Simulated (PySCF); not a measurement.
# C2H8BFS: core binding energies at several levels of theory, part 2 of 4

PySCF 2.14.0. Atoms count from 0.

**5. X-ray photoelectron lines: PBE0, X2C**

The job: settings as JSON, then the geometry in Å.

```
{"job": {"kind": "xps", "xc": "PBE0"}, "charge": 0, "multiplicity": 1}
B      1.552771    -0.623938     0.535445
S      0.302102     0.043621    -0.799404
C     -0.306418     1.596636    -0.124719
C     -1.140405    -1.005217    -0.467582
F     -2.210902    -0.604577    -1.193409
H      0.939382    -0.602899     1.592880
H      1.828657    -1.734875     0.112186
H      2.471782     0.172903     0.454347
H     -1.206184     1.899259    -0.675660
H     -0.510921     1.476835     0.948578
H      0.489628     2.338569    -0.268110
H     -1.362454    -0.949903     0.610425
H     -0.835513    -2.027022    -0.741928
```

Method: delta-SCF UKS PBE0, pcX-2 on the ionised atom, pcseg-1 elsewhere, spin-free X2C.

Output:

```text
ground state, core basis on atom 0 (B), 145 functions
  cycle   1  E = -604.48911454  |g| = 4.96e-01
  cycle   2  E = -604.46387016  |g| = 6.37e-01
  cycle   3  E = -604.55035350  |g| = 6.76e-02
  cycle   4  E = -604.55124770  |g| = 2.62e-02
  cycle   5  E = -604.55142485  |g| = 4.93e-03
  cycle   6  E = -604.55143104  |g| = 1.40e-03
  cycle   7  E = -604.55143060  |g| = 3.61e-04
  E(ground) = -604.55152633 Eh
hole in B 1s of atom 0
  cycle   1  E = -597.00661434  |g| = 1.18e+00
  cycle   2  E = -596.64540765  |g| = 1.29e+00
  cycle   3  E = -597.39943299  |g| = 2.55e-01
  cycle   4  E = -597.43212298  |g| = 8.93e-02
  cycle   5  E = -597.43607144  |g| = 1.88e-02
  cycle   6  E = -597.43621243  |g| = 8.07e-03
  cycle   7  E = -597.43624175  |g| = 2.03e-03
  cycle   8  E = -597.43624739  |g| = 9.90e-04
  cycle   9  E = -597.43624857  |g| = 4.19e-04
  E(ion) = -597.43628551 Eh   <S^2> = 0.7663   hole on atom = 1.000   binding energy = 193.616 eV
ground state, core basis on atom 1 (S), 156 functions
  cycle   1  E = -604.69903266  |g| = 2.77e-01
  cycle   2  E = -604.69910961  |g| = 3.47e-02
  cycle   3  E = -604.69910602  |g| = 2.84e-02
  cycle   4  E = -604.69925912  |g| = 5.33e-03
  cycle   5  E = -604.69926380  |g| = 1.21e-03
  cycle   6  E = -604.69926433  |g| = 1.26e-04
  E(ground) = -604.69960346 Eh
hole in S 1s of atom 1
  cycle   1  E = -512.49856698  |g| = 5.14e+00
  cycle   2  E = -512.63043515  |g| = 2.24e+00
  cycle   3  E = -513.21666821  |g| = 9.84e-01
  cycle   4  E = -513.67105109  |g| = 2.69e-01
  cycle   5  E = -513.69749406  |g| = 1.23e-01
  cycle   6  E = -513.70270117  |g| = 1.67e-02
  cycle   7  E = -513.70279212  |g| = 8.40e-03
  cycle   8  E = -513.70282494  |g| = 9.98e-04
  cycle   9  E = -513.70282541  |g| = 3.96e-04
  E(ion) = -513.70313902 Eh   <S^2> = 0.7517   hole on atom = 1.000   binding energy = 2476.140 eV
hole in S 2p of atom 1
  cycle   1  E = -597.99060712  |g| = 1.52e+00
  cycle   2  E = -597.78436198  |g| = 1.36e+00
  cycle   3  E = -598.37188087  |g| = 3.07e-01
  cycle   4  E = -598.41769325  |g| = 1.09e-01
  cycle   5  E = -598.42075185  |g| = 5.38e-02
  cycle   6  E = -598.42185288  |g| = 4.95e-03
  cycle   7  E = -598.42186610  |g| = 1.46e-03
  cycle   8  E = -598.42186676  |g| = 3.79e-04
  E(ion) = -598.42215345 Eh   <S^2> = 0.7523   hole on atom = 1.001   binding energy = 170.818 eV
  2p3/2 = 170.514 eV   2p1/2 = 171.739 eV
ground state, core basis on atom 2 (C), 145 functions
  cycle   1  E = -604.55831513  |g| = 5.81e-02
  cycle   2  E = -604.55830410  |g| = 1.56e-02
  cycle   3  E = -604.55829409  |g| = 1.71e-02
  cycle   4  E = -604.55836482  |g| = 1.53e-03
  cycle   5  E = -604.55836491  |g| = 2.01e-04
  E(ground) = -604.55831505 Eh
hole in C 1s of atom 2
  cycle   1  E = -593.28008236  |g| = 1.51e+00
  cycle   2  E = -592.59699165  |g| = 1.79e+00
  cycle   3  E = -593.78424254  |g| = 3.29e-01
  cycle   4  E = -593.83235169  |g| = 1.23e-01
  cycle   5  E = -593.84185530  |g| = 3.08e-02
  cycle   6  E = -593.84235019  |g| = 7.80e-03
  cycle   7  E = -593.84238371  |g| = 2.92e-03
  cycle   8  E = -593.84238947  |g| = 1.49e-03
  cycle   9  E = -593.84239232  |g| = 5.54e-04
  cycle  10  E = -593.84239267  |g| = 2.47e-04
  E(ion) = -593.84242372 Eh   <S^2> = 0.7660   hole on atom = 1.000   binding energy = 291.594 eV
ground state, core basis on atom 3 (C), 145 functions
  cycle   1  E = -604.56259934  |g| = 6.27e-02
  cycle   2  E = -604.56248246  |g| = 3.66e-02
  cycle   3  E = -604.56263841  |g| = 2.49e-02
  cycle   4  E = -604.56276213  |g| = 1.96e-03
  cycle   5  E = -604.56276497  |g| = 4.27e-04
  E(ground) = -604.56295267 Eh
hole in C 1s of atom 3
  cycle   1  E = -593.20789620  |g| = 1.51e+00
  cycle   2  E = -589.79515665  |g| = 2.69e+00
  cycle   3  E = -593.43634469  |g| = 8.05e-01
  cycle   4  E = -593.71517533  |g| = 3.77e-01
  cycle   5  E = -593.76198164  |g| = 1.19e-01
  cycle   6  E = -593.76676870  |g| = 3.25e-02
  cycle   7  E = -593.76732986  |g| = 5.68e-03
  cycle   8  E = -593.76735587  |g| = 2.58e-03
  cycle   9  E = -593.76736305  |g| = 1.11e-03
  cycle  10  E = -593.76736377  |g| = 4.07e-04
  E(ion) = -593.76751283 Eh   <S^2> = 0.7683   hole on atom = 1.000   binding energy = 293.759 eV
ground state, core basis on atom 4 (F), 145 functions
  cycle   1  E = -604.60944153  |g| = 1.11e-01
  cycle   2  E = -604.60925552  |g| = 5.05e-02
  cycle   3  E = -604.60930634  |g| = 4.75e-02
  cycle   4  E = -604.60962849  |g| = 8.46e-04
  cycle   5  E = -604.60962795  |g| = 3.01e-04
  E(ground) = -604.60989625 Eh
hole in F 1s of atom 4
  cycle   1  E = -578.25280765  |g| = 2.59e+00
  cycle   2  E = -577.31782575  |g| = 2.42e+00
  cycle   3  E = -578.78004823  |g| = 7.86e-01
  cycle   4  E = -579.10132198  |g| = 3.27e-01
  cycle   5  E = -579.15470353  |g| = 5.93e-02
  cycle   6  E = -579.15605506  |g| = 2.28e-02
  cycle   7  E = -579.15638151  |g| = 3.12e-03
  cycle   8  E = -579.15638825  |g| = 1.13e-03
  cycle   9  E = -579.15638871  |g| = 4.34e-04
  E(ion) = -579.15660504 Eh   <S^2> = 0.7557   hole on atom = 1.000   binding energy = 692.619 eV
```

It took 38 s on 1 thread of Arm Neoverse V2, shared host; peak memory 0.59 GiB.

Binding energies by hole, beside the orbital energy of the ground state; the difference holds orbital relaxation and, for a density functional, its self-interaction error:

```
     hole  stands for                environment  ΔSCF (eV; 2p as the shell's mean)  −ε (eV)   ⟨S²⟩
B1s on B0          B0     boron bonded to S, 3 H                             193.62    183.2  0.766
S1s on S1          S1    sulfur bonded to 2 C, B                            2476.14   2431.6  0.752
S2p on S1          S1    sulfur bonded to 2 C, B                             170.92    163.2  0.752
C1s on C2          C2  methyl carbon bonded to S                             291.59    279.9  0.766
C1s on C3          C3  sp3 CH2 bonded to F and S                             293.76    282.0  0.768
F1s on F4          F4  fluorine on an sp3 carbon                             692.62    675.4  0.756
```

With the spin-orbit splitting: S1 2p3/2 170.51, 2p1/2 171.74 eV. The table gives each 2p level as the mean over the whole 2p shell (two parts 2p3/2, one part 2p1/2), which differs a little from the single hole in the log.

**6. Core holes by ΔSCF: PBE, X2C**

Same as in step 5 but for these lines:

```diff
@@ -1,2 +1,2 @@
-{"job": {"kind": "xps", "xc": "PBE0"}, "charge": 0, "multiplicity": 1}
+{"job": {"kind": "xps", "xc": "PBE"}, "charge": 0, "multiplicity": 1}
 B      1.552771    -0.623938     0.535445
```

With the program's defaults for keys left out, this is: delta-SCF UKS PBE, pcX-2 on the ionised atom, pcseg-1 elsewhere, spin-free X2C.

Output:

```text
ground state, core basis on atom 0 (B), 145 functions
  cycle   1  E = -604.41291004  |g| = 5.61e-01
  cycle   2  E = -604.29306328  |g| = 8.94e-01
  cycle   3  E = -604.49800792  |g| = 1.21e-01
  cycle   4  E = -604.50099733  |g| = 4.70e-02
  cycle   5  E = -604.50150806  |g| = 1.18e-02
  cycle   6  E = -604.50154864  |g| = 3.22e-03
  cycle   7  E = -604.50155117  |g| = 7.87e-04
  cycle   8  E = -604.50154985  |g| = 2.45e-04
  E(ground) = -604.50166123 Eh
hole in B 1s of atom 0
  cycle   1  E = -596.96602762  |g| = 1.18e+00
  cycle   2  E = -595.96283314  |g| = 1.72e+00
  cycle   3  E = -597.32951395  |g| = 3.52e-01
  cycle   4  E = -597.37940039  |g| = 2.09e-01
  cycle   5  E = -597.39782913  |g| = 5.87e-02
  cycle   6  E = -597.39901382  |g| = 2.24e-02
  cycle   7  E = -597.39924888  |g| = 3.45e-03
  cycle   8  E = -597.39925409  |g| = 1.47e-03
  cycle   9  E = -597.39925608  |g| = 5.32e-04
  cycle  10  E = -597.39925631  |g| = 1.71e-04
  E(ion) = -597.39929755 Eh   <S^2> = 0.7642   hole on atom = 1.000   binding energy = 193.265 eV
ground state, core basis on atom 1 (S), 156 functions
  cycle   1  E = -604.64983786  |g| = 3.54e-01
  cycle   2  E = -604.64975091  |g| = 5.66e-02
  cycle   3  E = -604.64935007  |g| = 6.34e-02
  cycle   4  E = -604.65017045  |g| = 1.45e-02
  cycle   5  E = -604.65020698  |g| = 3.77e-03
  cycle   6  E = -604.65020936  |g| = 5.53e-04
  cycle   7  E = -604.65020838  |g| = 1.58e-04
  E(ground) = -604.65060360 Eh
hole in S 1s of atom 1
  cycle   1  E = -512.49411845  |g| = 5.18e+00
  cycle   2  E = -511.09795118  |g| = 3.02e+00
  cycle   3  E = -511.47806612  |g| = 1.90e+00
  cycle   4  E = -513.63244702  |g| = 4.05e-01
  cycle   5  E = -513.66403714  |g| = 3.20e-01
  cycle   6  E = -513.70503313  |g| = 6.70e-02
  cycle   7  E = -513.70635382  |g| = 2.96e-02
  cycle   8  E = -513.70677928  |g| = 5.81e-03
  cycle   9  E = -513.70679720  |g| = 2.22e-03
  cycle  10  E = -513.70679892  |g| = 4.82e-04
  E(ion) = -513.70716539 Eh   <S^2> = 0.7513   hole on atom = 1.000   binding energy = 2474.697 eV
hole in S 2p of atom 1
  cycle   1  E = -597.95754533  |g| = 1.54e+00
  cycle   2  E = -596.68816705  |g| = 2.05e+00
  cycle   3  E = -598.19826107  |g| = 5.69e-01
  cycle   4  E = -598.36803546  |g| = 2.46e-01
  cycle   5  E = -598.38115318  |g| = 1.58e-01
  cycle   6  E = -598.39125634  |g| = 2.58e-02
  cycle   7  E = -598.39155989  |g| = 6.95e-03
  cycle   8  E = -598.39158480  |g| = 2.87e-03
  cycle   9  E = -598.39158818  |g| = 5.86e-04
  cycle  10  E = -598.39158928  |g| = 1.22e-04
  E(ion) = -598.39191994 Eh   <S^2> = 0.7514   hole on atom = 1.001   binding energy = 170.307 eV
  2p3/2 = 170.021 eV   2p1/2 = 171.260 eV
ground state, core basis on atom 2 (C), 145 functions
  cycle   1  E = -604.50839165  |g| = 7.23e-02
  cycle   2  E = -604.50829401  |g| = 2.49e-02
  cycle   3  E = -604.50811884  |g| = 3.63e-02
  cycle   4  E = -604.50844692  |g| = 2.87e-03
  cycle   5  E = -604.50844937  |g| = 6.36e-04
  cycle   6  E = -604.50844879  |g| = 1.75e-04
  E(ground) = -604.50837717 Eh
hole in C 1s of atom 2
  cycle   1  E = -593.24551480  |g| = 1.52e+00
  cycle   2  E = -591.19279172  |g| = 2.43e+00
  cycle   3  E = -593.61599167  |g| = 5.35e-01
  cycle   4  E = -593.70299419  |g| = 3.86e-01
  cycle   5  E = -593.80567219  |g| = 8.57e-02
  cycle   6  E = -593.80927098  |g| = 3.07e-02
  cycle   7  E = -593.80981332  |g| = 9.91e-03
  cycle   8  E = -593.80985766  |g| = 4.15e-03
  cycle   9  E = -593.80986297  |g| = 5.73e-04
  cycle  10  E = -593.80986423  |g| = 2.53e-04
  E(ion) = -593.80989714 Eh   <S^2> = 0.7629   hole on atom = 1.000   binding energy = 291.120 eV
ground state, core basis on atom 3 (C), 145 functions
  cycle   1  E = -604.51213575  |g| = 7.79e-02
  cycle   2  E = -604.51156029  |g| = 6.36e-02
  cycle   3  E = -604.51195110  |g| = 4.59e-02
  cycle   4  E = -604.51236514  |g| = 3.18e-03
  cycle   5  E = -604.51236437  |g| = 1.20e-03
  cycle   6  E = -604.51236514  |g| = 8.13e-05
  E(ground) = -604.51261933 Eh
hole in C 1s of atom 3
  cycle   1  E = -593.17662789  |g| = 1.52e+00
  cycle   2  E = -588.07075286  |g| = 3.15e+00
  cycle   3  E = -593.17698609  |g| = 1.03e+00
  cycle   4  E = -593.62297403  |g| = 5.66e-01
  cycle   5  E = -593.70924550  |g| = 2.42e-01
  cycle   6  E = -593.73443754  |g| = 7.96e-02
  cycle   7  E = -593.73800723  |g| = 1.47e-02
  cycle   8  E = -593.73810565  |g| = 6.88e-03
  cycle   9  E = -593.73813704  |g| = 9.37e-04
  cycle  10  E = -593.73813784  |g| = 3.13e-04
  E(ion) = -593.73832756 Eh   <S^2> = 0.7647   hole on atom = 1.000   binding energy = 293.183 eV
ground state, core basis on atom 4 (F), 145 functions
  cycle   1  E = -604.55894134  |g| = 1.39e-01
  cycle   2  E = -604.55817778  |g| = 8.30e-02
  cycle   3  E = -604.55797729  |g| = 9.14e-02
  cycle   4  E = -604.55920010  |g| = 1.88e-03
  cycle   5  E = -604.55920038  |g| = 9.67e-04
  cycle   6  E = -604.55920045  |g| = 1.69e-04
  E(ground) = -604.55955590 Eh
hole in F 1s of atom 4
  cycle   1  E = -578.20893927  |g| = 2.61e+00
  cycle   2  E = -576.13201905  |g| = 2.83e+00
  cycle   3  E = -578.20681157  |g| = 1.18e+00
  cycle   4  E = -579.02904516  |g| = 4.38e-01
  cycle   5  E = -579.11015908  |g| = 1.17e-01
  cycle   6  E = -579.11496237  |g| = 5.58e-02
  cycle   7  E = -579.11703979  |g| = 5.70e-03
  cycle   8  E = -579.11705594  |g| = 2.34e-03
  cycle   9  E = -579.11705791  |g| = 8.93e-04
  cycle  10  E = -579.11705858  |g| = 1.41e-04
  E(ion) = -579.11732207 Eh   <S^2> = 0.7548   hole on atom = 1.000   binding energy = 692.318 eV
```

Run time: 22 s. Hardware: 1 thread of Arm Neoverse V2, shared host; peak memory 0.55 GiB.

The holes in one table. −ε is the ground-state orbital energy:

```
     hole  stands for                environment  ΔSCF (eV; 2p as the shell's mean)  −ε (eV)   ⟨S²⟩
B1s on B0          B0     boron bonded to S, 3 H                             193.27    175.7  0.764
S1s on S1          S1    sulfur bonded to 2 C, B                            2474.70   2404.7  0.751
S2p on S1          S1    sulfur bonded to 2 C, B                             170.43    156.4  0.751
C1s on C2          C2  methyl carbon bonded to S                             291.12    270.6  0.763
C1s on C3          C3  sp3 CH2 bonded to F and S                             293.18    272.6  0.765
F1s on F4          F4  fluorine on an sp3 carbon                             692.32    661.4  0.755
```

With the spin-orbit splitting: S1 2p3/2 170.02, 2p1/2 171.26 eV. The table gives each 2p level as the mean over the whole 2p shell (two parts 2p3/2, one part 2p1/2), which differs a little from the single hole in the log.

(Part 2 of 4 ends here.)
